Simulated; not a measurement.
# SiMo3: one candidate of a structure search, part 2 of 2

Where does this trial cell of SiMo3 go when cell and atoms are let free?

DFT PBE, scalar-relativistic, plane waves, PAW. Earlier steps stand in the parts before.

### Step 4. Spin check on a coarse mesh

input.yaml

```yaml
crystal:
  lattice:
    - [2.531970937, 1.4618341021, 4.287004729]
    - [-2.531970937, 1.4618341021, 4.287004729]
    - [0.0, -2.9236682041, 4.287004729]
  atoms:
    - { symbol: Si, position: [0.0, 0.0, 0.0] }
    - { symbol: Mo, position: [0.0, 0.0, 0.5], spin: 1.0 }
    - { symbol: Mo, position: [0.5, 0.0, 0.0], spin: 1.0 }
    - { symbol: Mo, position: [0.0, 0.5, 0.0], spin: 1.0 }
basis:
  ecutwfc: 420
kpoints:
  mp_grid: { grid: [6, 6, 6] }
hamiltonian:
  xc: pbe
scf:
  occupations: { method: gaussian, width: 0.1 }
  lower_state_search: "off"
output:
  forces: true
  stress: true
  eigenvalues: true
  populations: true
magnetization:
  spin_polarized: true
```

Started as:

```sh
> dft run input.yaml --threads 1 --pin off --max-ram 2560MiB --backend cpu --events-out ev --progress --plain --runs-dir out
```

Log (excerpt; [...] marks lines left out):

```text
[...]
SCF converged after 20 iterations
Magnetization: 0.0000 μB (23.0000 up, 23.0000 down)
Absolute magnetization: 0.0000 μB (∫|ρ↑−ρ↓|, with the PAW one-centre terms)
Spin contamination: 0.0000 ħ² per cell (⟨S²⟩ above its minimum at these occupations)
Per-site moments (μB) at R_I (Å): [(-8.56545218480291e-8, 1.0702416700513095), (4.067882134366159e-6, 1.044438011515861), (4.06788213436816e-6, 1.044438011515861), (4.067882134386117e-6, 1.044438011515861)]
Free energy (F): -15497.527177 eV
[...]
E sigma→0 (E₀):  -15497.506484 eV
Entropy (-TS):   -0.041387 eV (-10.347 meV/atom)
Fermi energy:    10.040042 eV
[...]
--- Forces (eV/Å), atoms counted from 1 ---
  atom   1  Si    -0.00000000     0.00000000    -0.00000000
  atom   2  Mo    -0.00000000    -0.00000000     0.00000000
  atom   3  Mo     0.00000000     0.00000000     0.00000000
  atom   4  Mo     0.00000000    -0.00000000     0.00000000
[...]
--- Stress (GPa, compression-positive) ---
        0.108469      -0.000000       0.000000
       -0.000000       0.108469       0.000000
        0.000000       0.000000       0.119556
  P = ⅓ Tr σ = 0.1122 GPa (1.122 kbar)
--- Band table (eV; the first three rows and the last of 64) ---
[...]
--- Löwdin populations: 4 sites ---
  site symbol       q [e]    m [muB]
     0     Si      4.2183    -0.0000
     1     Mo     13.8779     0.0000
     2     Mo     13.8779     0.0000
     3     Mo     13.8779     0.0000
  spilling = 0.003215 (of n_electrons = 46.000000)
```

Run time: 33 s. Hardware: 1 thread of Arm Neoverse V1, shared host; peak memory 0.42 GiB.

Per atom:

```
atom  Löwdin electrons
 Si1              4.22
 Mo2             13.88
 Mo3             13.88
 Mo4             13.88
```

The same cell is solved with trial moments on Mo. The largest site moment that stays is 0.00 μB and the cell's total 0.00 μB. The workflow keeps spin only above 0.25 μB on a site, so the next run goes without spin.

### Step 5. Relaxation on the finer mesh

The end of the coarse run is made exact in the group found at a tolerance of 0.06 Å and reduced to its primitive cell.

input.yaml

```yaml
crystal:
  lattice:
    - [2.531970937, 1.4618341021, 4.287004729]
    - [-2.531970937, 1.4618341021, 4.287004729]
    - [0.0, -2.9236682041, 4.287004729]
  atoms:
    - { symbol: Si, position: [0.0, 0.0, 0.0] }
    - { symbol: Mo, position: [0.0, 0.0, 0.5] }
    - { symbol: Mo, position: [0.5, 0.0, 0.0] }
    - { symbol: Mo, position: [0.0, 0.5, 0.0] }
basis:
  ecutwfc: 420
kpoints:
  mp_grid: { grid: [12, 12, 12] }
hamiltonian:
  xc: pbe
scf:
  occupations: { method: gaussian, width: 0.1 }
output:
  forces: true
  stress: true
  eigenvalues: true
relax:
  adjacent_minimum: "off"
  f_tol: 0.01
  max_steps: 80
  cell: { stress_tol: 0.05 }
```

Started as:

```sh
> dft run input.yaml --threads 1 --pin off --max-ram 2560MiB --backend cpu --events-out ev --progress --plain --runs-dir out
```

Log:

```text
Warning: RAYON_NUM_THREADS=1 ignored (pool sized by the plan → 1); use --threads N
Engine: dft, aarch64-unknown-linux-gnu
Pseudopotentials: kind: paw
Pseudopotential: Si, paw, valence charge 4, recommended cutoff 420 eV (normal), Si.paw
Pseudopotential: Mo, paw, valence charge 14, recommended cutoff 420 eV (normal), Mo.paw
Functional definition: PBE
  parameter kappa = 0.804
  parameter beta = 0.06672455060314922
  exchange = pbe_x(kappa = kappa, mu = beta*pi^2/3)
  correlation = pbe_c(beta = beta)
Crystal: 4 atoms, lattice volume = 95.205 Å³
Basis set: ecut = 420 eV, 1863 PW (Γ), exchange–correlation on 72×72×72 points (8 copies of the dense FFT grid, shifted against one another)
Bands: 28, of which v1, the nominal top of the filled ones, is band 23 counted from 1 (22 counted from 0)
Symmetry: 12 space group operations
Space group: R-3m (ITA 166), of the structure as read, at distance tolerance 4.6e-5 Å
k-points: 189 of 1728
Non-local potential: Si, projectors of the file, l = 0: 2, l = 1: 2, l = 2: 2
Non-local potential: Mo, projectors of the file, l = 0: 3, l = 1: 2, l = 2: 2, l = 3: 1
PAW form: soft (Blöchl's): semilocal exchange-correlation on the pseudo side does not see the compensation charge
PAW one-centre angular grid: Si, 110 points (default); XC on 64 Gauss nodes
PAW one-centre angular grid: Mo, 590 points (default); XC on 64 Gauss nodes
Initial density: superposition of atomic densities (neutral atoms: chi_scale 0, normalization atom), corrected by the library's trained network
Initial wavefunctions: pseudopotential atomic-orbital guess
Functional: x = pbe(κ = 0.804, μ = 0.2195149727645171), c = pbe(β = 0.06672455060314922)
SCF iter   1: F=—  HF=-15497.593165 eV  |F-HF|=—  |Δ(HF+E_count)|=         —  Δρ=9.16e-3  dr2=6.38e-2  ethr=1.77e-3  ⟨swp⟩=6.0  Hψ=21308  notcnv=0
preconditioner: auto → LDOS  [metal: Δε(μ)=0.005 eV  Ē_g=3.774 eV  σ=0.100 eV  W_gap=0.03  n_scr=14 (ndim 8)  ℏωp=17.8 eV  f_vac=0.036  D(μ)=7.39/eV (n_scr^D=70)  β→1.0]
SCF iter   2: F=—  HF=-15497.587032 eV  |F-HF|=—  |Δ(HF+E_count)|=   6.13e-3  Δρ=4.78e-3  dr2=1.75e-2  ethr=1.39e-4  ⟨swp⟩=3.0  Hψ=11924  notcnv=0  defer=50
SCF iter   3: F=—  HF=-15497.583047 eV  |F-HF|=—  |Δ(HF+E_count)|=   3.99e-3  Δρ=7.47e-4  dr2=6.12e-4  ethr=3.80e-5  ⟨swp⟩=2.7  Hψ=9826  notcnv=0  defer=50
SCF iter   4: F=—  HF=-15497.583098 eV  |F-HF|=—  |Δ(HF+E_count)|=   5.10e-5  Δρ=1.58e-4  dr2=2.11e-5  ethr=1.33e-6  ⟨swp⟩=2.0  Hψ=6834  notcnv=0  defer=50
SCF iter   5: F=—  HF=-15497.583112 eV  |F-HF|=—  |Δ(HF+E_count)|=   1.36e-5  Δρ=5.36e-5  dr2=3.06e-6  ethr=4.58e-8  ⟨swp⟩=2.5  Hψ=8904  notcnv=0  defer=14
SCF iter   6: F=-15497.583111 eV  HF=-15497.583111 eV  |F-HF|=5.36e-8  |Δ(HF+E_count)|=   5.39e-7  Δρ=7.86e-6  dr2=3.82e-8  ethr=2.17e-10  ⟨swp⟩=6.4  Hψ=26028  notcnv=0
SCF 1 converged in 6 iterations: F = -15497.583111 eV  dr2 = 3.82e-8
relax step   1: F+E_penalty+E_count = -15497.58311104 eV  Δ(F+E_penalty+E_count) = +0.000e0 eV  max|allowed force component| = 7.415e-29 eV/Å  Δτ_max = 0.0000 Å  P = -0.296 GPa  Ω = 95.205 Å³  (6 SCF iters, dr2 threshold 1.00e-7 eV, accepted)
Crystal: 4 atoms, lattice volume = 94.886 Å³
Initial density: handed on by an earlier stage of this run
Initial wavefunctions: those handed on with the density
iter 1 solved again at ethr=1.51e-6 eV; its pass at ethr=3.10e-3 eV (dr2=6.95e-4 eV) is discarded
SCF iter   1: F=—  HF=-15497.584626 eV  |F-HF|=—  |Δ(HF+E_count)|=         —  Δρ=5.86e-4  dr2=6.71e-4  ethr=1.51e-6  ⟨swp⟩=3.0  Hψ=30278  notcnv=0
preconditioner: auto → LDOS  [metal: Δε(μ)=0.002 eV  Ē_g=3.796 eV  σ=0.100 eV  W_gap=0.01  n_scr=14 (ndim 8)  ℏωp=17.9 eV  f_vac=0.035  D(μ)=7.31/eV (n_scr^D=70)  β→1.0]
SCF iter   2: F=—  HF=-15497.584510 eV  |F-HF|=—  |Δ(HF+E_count)|=   1.16e-4  Δρ=1.97e-4  dr2=2.86e-5  ethr=1.46e-6  ⟨swp⟩=2.0  Hψ=7329  notcnv=0
SCF iter   3: F=—  HF=-15497.584511 eV  |F-HF|=—  |Δ(HF+E_count)|=   6.37e-7  Δρ=1.02e-4  dr2=1.16e-5  ethr=6.21e-8  ⟨swp⟩=2.0  Hψ=9405  notcnv=0
SCF iter   4: F=-15497.584508 eV  HF=-15497.584508 eV  |F-HF|=4.39e-8  |Δ(HF+E_count)|=   2.93e-6  Δρ=1.43e-5  dr2=2.06e-7  ethr=8.70e-10  ⟨swp⟩=4.2  Hψ=24316  notcnv=0
SCF 2 converged in 4 iterations: F = -15497.584508 eV  dr2 = 2.06e-7
relax step   2: F+E_penalty+E_count = -15497.58450763 eV  Δ(F+E_penalty+E_count) = -1.397e-3 eV  max|allowed force component| = 3.524e-29 eV/Å  Δτ_max = 0.0000 Å  P = +0.138 GPa  Ω = 94.886 Å³  energy of the carried Pulay correction = +6.172e-5 eV  (4 SCF iters, dr2 threshold 4.00e-7 eV, accepted)
Crystal: 4 atoms, lattice volume = 95.170 Å³
iter 1 solved again at ethr=7.80e-7 eV; its pass at ethr=3.10e-3 eV (dr2=3.59e-4 eV) is discarded
SCF iter   1: F=—  HF=-15497.584550 eV  |F-HF|=—  |Δ(HF+E_count)|=         —  Δρ=4.01e-4  dr2=3.74e-4  ethr=7.80e-7  ⟨swp⟩=3.4  Hψ=30710  notcnv=0
preconditioner: auto → LDOS  [metal: Δε(μ)=0.002 eV  Ē_g=3.790 eV  σ=0.100 eV  W_gap=0.01  n_scr=20 (ndim 8)  ℏωp=17.9 eV  f_vac=0.036  D(μ)=7.30/eV (n_scr^D=70)  β→1.0]
SCF iter   2: F=—  HF=-15497.584460 eV  |F-HF|=—  |Δ(HF+E_count)|=   9.06e-5  Δρ=1.68e-4  dr2=2.13e-5  ethr=7.80e-7  ⟨swp⟩=2.0  Hψ=7359  notcnv=0
SCF iter   3: F=—  HF=-15497.584458 eV  |F-HF|=—  |Δ(HF+E_count)|=   1.66e-6  Δρ=5.99e-5  dr2=4.00e-6  ethr=4.63e-8  ⟨swp⟩=2.1  Hψ=8834  notcnv=0
SCF iter   4: F=—  HF=-15497.584457 eV  |F-HF|=—  |Δ(HF+E_count)|=   8.05e-7  Δρ=2.01e-5  dr2=9.15e-7  ethr=8.69e-9  ⟨swp⟩=1.8  Hψ=7217  notcnv=0
SCF iter   5: F=-15497.584457 eV  HF=-15497.584457 eV  |F-HF|=2.38e-8  |Δ(HF+E_count)|=   2.01e-7  Δρ=3.82e-6  dr2=3.16e-8  ethr=3.01e-10  ⟨swp⟩=3.4  Hψ=20625  notcnv=0
SCF 3 converged in 5 iterations: F = -15497.584457 eV  dr2 = 3.16e-8
relax step   3: F+E_penalty+E_count = -15497.58445690 eV  Δ(F+E_penalty+E_count) = +5.073e-5 eV  max|allowed force component| = 2.104e-29 eV/Å  Δτ_max = 0.0000 Å  P = -0.151 GPa  Ω = 95.170 Å³  energy of the carried Pulay correction = +1.905e-5 eV  (5 SCF iters, dr2 threshold 1.39e-7 eV, rejected (line search))
Crystal: 4 atoms, lattice volume = 95.021 Å³
iter 1 solved again at ethr=1.93e-7 eV; its pass at ethr=3.10e-3 eV (dr2=8.90e-5 eV) is discarded
SCF iter   1: F=—  HF=-15497.584612 eV  |F-HF|=—  |Δ(HF+E_count)|=         —  Δρ=2.00e-4  dr2=9.20e-5  ethr=1.93e-7  ⟨swp⟩=3.2  Hψ=30812  notcnv=0
preconditioner: auto → LDOS  [metal: Δε(μ)=0.004 eV  Ē_g=3.796 eV  σ=0.100 eV  W_gap=0.02  n_scr=14 (ndim 8)  ℏωp=17.9 eV  f_vac=0.035  D(μ)=7.32/eV (n_scr^D=70)  β→1.0]
SCF iter   2: F=—  HF=-15497.584590 eV  |F-HF|=—  |Δ(HF+E_count)|=   2.21e-5  Δρ=8.37e-5  dr2=5.26e-6  ethr=1.93e-7  ⟨swp⟩=2.0  Hψ=7360  notcnv=0
SCF iter   3: F=—  HF=-15497.584587 eV  |F-HF|=—  |Δ(HF+E_count)|=   3.15e-6  Δρ=2.95e-5  dr2=9.70e-7  ethr=1.14e-8  ⟨swp⟩=2.1  Hψ=8914  notcnv=0
SCF iter   4: F=—  HF=-15497.584588 eV  |F-HF|=—  |Δ(HF+E_count)|=   1.05e-6  Δρ=9.70e-6  dr2=2.15e-7  ethr=2.11e-9  ⟨swp⟩=1.9  Hψ=7589  notcnv=0
SCF iter   5: F=—  HF=-15497.584588 eV  |F-HF|=—  |Δ(HF+E_count)|=   4.83e-8  Δρ=1.90e-6  dr2=7.70e-9  ethr=4.68e-10  ⟨swp⟩=2.0  Hψ=7074  notcnv=0
SCF iter   6: F=—  HF=-15497.584588 eV  |F-HF|=—  |Δ(HF+E_count)|=   1.41e-9  Δρ=2.72e-7  dr2=1.17e-10  ethr=1.67e-11  ⟨swp⟩=2.0  Hψ=7556  notcnv=0
SCF iter   7: F=-15497.584588 eV  HF=-15497.584588 eV  |F-HF|=7.28e-12  |Δ(HF+E_count)|=  2.36e-11  Δρ=6.27e-8  dr2=5.35e-12  ethr=1.00e-12  ⟨swp⟩=5.0  Hψ=19570  notcnv=0
SCF 4 converged in 7 iterations: F = -15497.584588 eV  dr2 = 5.35e-12
relax step   4: F+E_penalty+E_count = -15497.58458790 eV  Δ(F+E_penalty+E_count) = -8.027e-5 eV  max|allowed force component| = 8.520e-29 eV/Å  Δτ_max = 0.0000 Å  P = +0.001 GPa  Ω = 95.021 Å³  energy of the carried Pulay correction = +4.156e-5 eV  (7 SCF iters, accepted)
Initial wavefunctions: pseudopotential atomic-orbital guess (no wavefunctions were taken with the density)
iter 1 solved again at ethr=1.04e-7 eV; its pass at ethr=3.10e-3 eV (dr2=4.79e-5 eV) is discarded
SCF iter   1: F=—  HF=-15497.584533 eV  |F-HF|=—  |Δ(HF+E_count)|=         —  Δρ=2.69e-5  dr2=2.65e-8  ethr=1.04e-7  ⟨swp⟩=3.9  Hψ=38504  notcnv=0
preconditioner: auto → LDOS  [metal: Δε(μ)=0.003 eV  Ē_g=3.796 eV  σ=0.100 eV  W_gap=0.02  n_scr=14 (ndim 8)  ℏωp=17.9 eV  f_vac=0.035  D(μ)=7.31/eV (n_scr^D=70)  β→1.0]
SCF iter   2: F=—  HF=-15497.584545 eV  |F-HF|=—  |Δ(HF+E_count)|=   1.17e-5  Δρ=2.16e-6  dr2=3.21e-9  ethr=5.76e-11  ⟨swp⟩=3.0  Hψ=10999  notcnv=0
SCF iter   3: F=—  HF=-15497.584545 eV  |F-HF|=—  |Δ(HF+E_count)|=   2.01e-9  Δρ=7.86e-7  dr2=3.63e-10  ethr=6.97e-12  ⟨swp⟩=2.1  Hψ=9374  notcnv=0
SCF iter   4: F=-15497.584545 eV  HF=-15497.584545 eV  |F-HF|=2.73e-11  |Δ(HF+E_count)|=  8.24e-10  Δρ=1.45e-7  dr2=1.25e-11  ethr=1.00e-12  ⟨swp⟩=3.3  Hψ=22191  notcnv=0
SCF 5 converged in 4 iterations: F = -15497.584545 eV  dr2 = 1.25e-11
relax step   5: F+E_penalty+E_count = -15497.58454508 eV  Δ(F+E_penalty+E_count) = +4.282e-5 eV  max|allowed force component| = 4.575e-29 eV/Å  Δτ_max = 0.0000 Å  P = +0.002 GPa  Ω = 95.021 Å³  stress off target by 4.04e-3 GPa  SCF on the basis re-selected at this cell (its energy is not comparable with the rows above)  (4 SCF iters)
basis re-selected at this cell: Δ(F+E_penalty+E_count) = +4.282e-5 eV, ΔP = +0.000 GPa vs the last step (what re-selecting the basis moved, of the pressure what is left beyond the Pulay correction that the steps carried, after the strain that the cell walked since its last selection, with what the two solves' SCF thresholds leave and, on support functions, any second-order correction that the steps lacked; it is no measure of the basis error at this ecutwfc). This SCF's stress stands 4.04e-3 GPa from its target on what of the cell is left free (relax.cell.stress_tol is 5.00e-2 GPa) and its largest allowed force component is 4.58e-29 eV/Å (relax.f_tol is 1.00e-2 eV/Å): within both
SCF converged after 4 iterations
Free energy (F): -15497.584545 eV
Harris-Foulkes:  -15497.584545 eV  (|F-HF|=2.73e-11)
Internal energy: -15497.547989 eV  (E = F + TS)
E sigma→0 (E₀):  -15497.566267 eV
Entropy (-TS):   -0.036556 eV (-9.139 meV/atom)
Fermi energy:    10.069400 eV
--- Per-component energies (eV) ---
  E_band       = -582.482925
  E_kinetic    = 1363.864617
  E_local      = -4799.024049  (includes V_loc(G=0)·N_el)
  E_nonlocal   = 462.864799
  E_hartree    = 1777.389336
  E_xc         = -600.485872
  E_vxc        = -726.752974  (∫ρ·V_xc dr)
  E_paw        = -10119.285340  (= ΣΔE_a)
  E_vpaw       = -438.214032  (= ΣTr[D̂ρ^β])
  E_aug_tail   = 0.000125  (compensation charges beyond the density's cutoff)
  E_ewald      = -3582.871606
  E_smearing   = -0.036556  (= −TS)
  E_closure    = 0.000000  (closes the sum)
  Σ components = -15497.584545   (vs F -15497.584545, Δ=0.00e0)
--- Forces (eV/Å), atoms counted from 1 ---
  atom   1  Si    -0.00000000     0.00000000    -0.00000000
  atom   2  Mo     0.00000000     0.00000000    -0.00000000
  atom   3  Mo    -0.00000000     0.00000000    -0.00000000
  atom   4  Mo    -0.00000000     0.00000000     0.00000000
  max |Σ_I F_I| component: 1.20e-28 eV/Å
--- Stress (GPa, compression-positive) ---
        0.000328      -0.000000       0.000000
        0.000000       0.000328       0.000000
        0.000000       0.000000       0.004042
  P = ⅓ Tr σ = 0.0016 GPa (0.016 kbar)
--- Band table (eV; the first three rows and the last of 189) ---
  k-point 0: bands = ["-50.7856", "-50.3862", "-50.3862", "-26.1912", "-25.2222", "-25.2222", "-24.8360", "-24.4978", "-24.4978", "-24.0027", "-23.7482", "-23.7482", "1.2683", "5.0479", "6.3616", "6.8665", "6.8665", "7.4783", "8.3600", "8.3600", "9.4890", "10.4655", "10.4655", "10.6629", "10.6629", "12.6147", "12.8124", "12.8124"]
  k-point 1: bands = ["-50.7798", "-50.3925", "-50.3862", "-26.1621", "-25.2185", "-25.2018", "-24.8310", "-24.5034", "-24.4978", "-24.0180", "-23.7885", "-23.7566", "1.3136", "5.1302", "6.4149", "6.8863", "6.9603", "7.5274", "8.3355", "8.3831", "9.2753", "10.0810", "10.4450", "10.6888", "11.0926", "12.5868", "12.6341", "12.7774"]
  k-point 2: bands = ["-50.7628", "-50.4107", "-50.3863", "-26.0789", "-25.2057", "-25.1419", "-24.8161", "-24.5198", "-24.4981", "-24.0680", "-23.9050", "-23.7759", "1.4419", "5.3667", "6.5654", "6.9458", "7.2358", "7.6686", "8.2411", "8.4513", "8.7564", "9.8249", "10.4046", "10.7380", "11.3766", "12.1878", "12.4815", "12.6971"]
  k-point 188: bands = ["-50.7854", "-50.3862", "-50.3862", "-26.1932", "-25.2222", "-25.2222", "-24.8455", "-24.4955", "-24.4955", "-24.0025", "-23.7482", "-23.7482", "3.3012", "3.8034", "5.6579", "6.6677", "6.6677", "7.0518", "7.6299", "7.6299", "8.6979", "9.8293", "9.8293", "12.1555", "12.5315", "12.7299", "12.7299", "13.0376"]
--- Relaxed structure (4 steps of the walk, 3 accepted, 1 SCFs on fresh bases) ---
  F+E_penalty+E_count = -15497.58454508 eV   max|allowed force component| = 4.575e-29 eV/Å   (the final SCF, on the basis selected at the relaxed cell)
  cell:  # Å, volume = 95.0210 Å³
    - [2.5242519279206164, 1.457377530104136, 4.30490449813779]
    - [-2.5242519279206164, 1.457377530104136, 4.30490449813779]
    - [-9.521163941686864e-34, -2.9147550601580634, 4.304904498154788]
  atoms:
    - { symbol: Si, position: [-3.754337224119154e-35, -6.445578555681776e-35, 1.2127088150595143e-35] }
    - { symbol: Mo, position: [0.0, 0.0, 0.5] }
    - { symbol: Mo, position: [0.49999999999999994, 0.0, -2.7755575615628914e-17] }
    - { symbol: Mo, position: [0.0, 0.49999999999999994, -2.7755575615628914e-17] }
```

Wall time 2.5 min (1 thread of Arm Neoverse V1, shared host); peak memory 0.64 GiB.

Relaxation path:

| step | E - E(step 1) (eV/cell) | largest force component (eV/Å) | pressure (GPa) | volume (Å³) |
| --- | --- | --- | --- | --- |
| 1 | 0.0000 | 0.0000 | -0.30 | 95.21 |
| 2 | -0.0014 | 0.0000 | 0.14 | 94.89 |
| 3 | -0.0013 | 0.0000 | -0.15 | 95.17 |
| 4 | -0.0015 | 0.0000 | 0.00 | 95.02 |
| 5 | -0.0014 | 0.0000 | 0.00 | 95.02 |

Step 1 is the start. Step 5 repeats the geometry before it on a plane-wave basis chosen anew for that cell, so its energy need not be comparable with the rows above. Step 3 was tried and not accepted.

Lengths and angles in the start's conventional setting:

|  | before | after | change |
| --- | --- | --- | --- |
| a (Å) | 5.064 | 5.049 | -0.3 % |
| b (Å) | 5.064 | 5.049 | -0.3 % |
| c (Å) | 12.861 | 12.915 | +0.4 % |
| volume (Å³/atom) | 23.80 | 23.76 | -0.2 % |
| shortest distance (Å) | 2.532 | 2.524 | -0.3 % |
| space group (0.01 Å) | R-3m | R-3m | same |

Forces and stress were held to the start's 12 operations: a distortion of lower symmetry was not tested.

### Step 6. Results

This closing draws on all 2 parts. Changes of volume or cell count from the first structure of part 1.

```
                              quantity                                                                        value
symmetry at the end (tolerance 0.05 Å)                                                   space group R-3m (No. 166)
                     conventional cell  a = 5.049 Å, b = 5.049 Å, c = 12.915 Å, α = 90.00°, β = 90.00°, γ = 120.00°
                                volume                                                                23.76 Å³/atom
              energy over the elements                                                                +1.58 eV/atom
                       gap on the mesh                                                                 none (metal)
```

**Reading.** The space group R-3m (No. 166) is kept, and the volume per atom grows by 36.0 % from the first guess. With a positive formation energy it can't be a ground state. No finished test with a distortion of lower symmetry is shown, so the end may be a saddle point. Other magnetic orders were not searched.
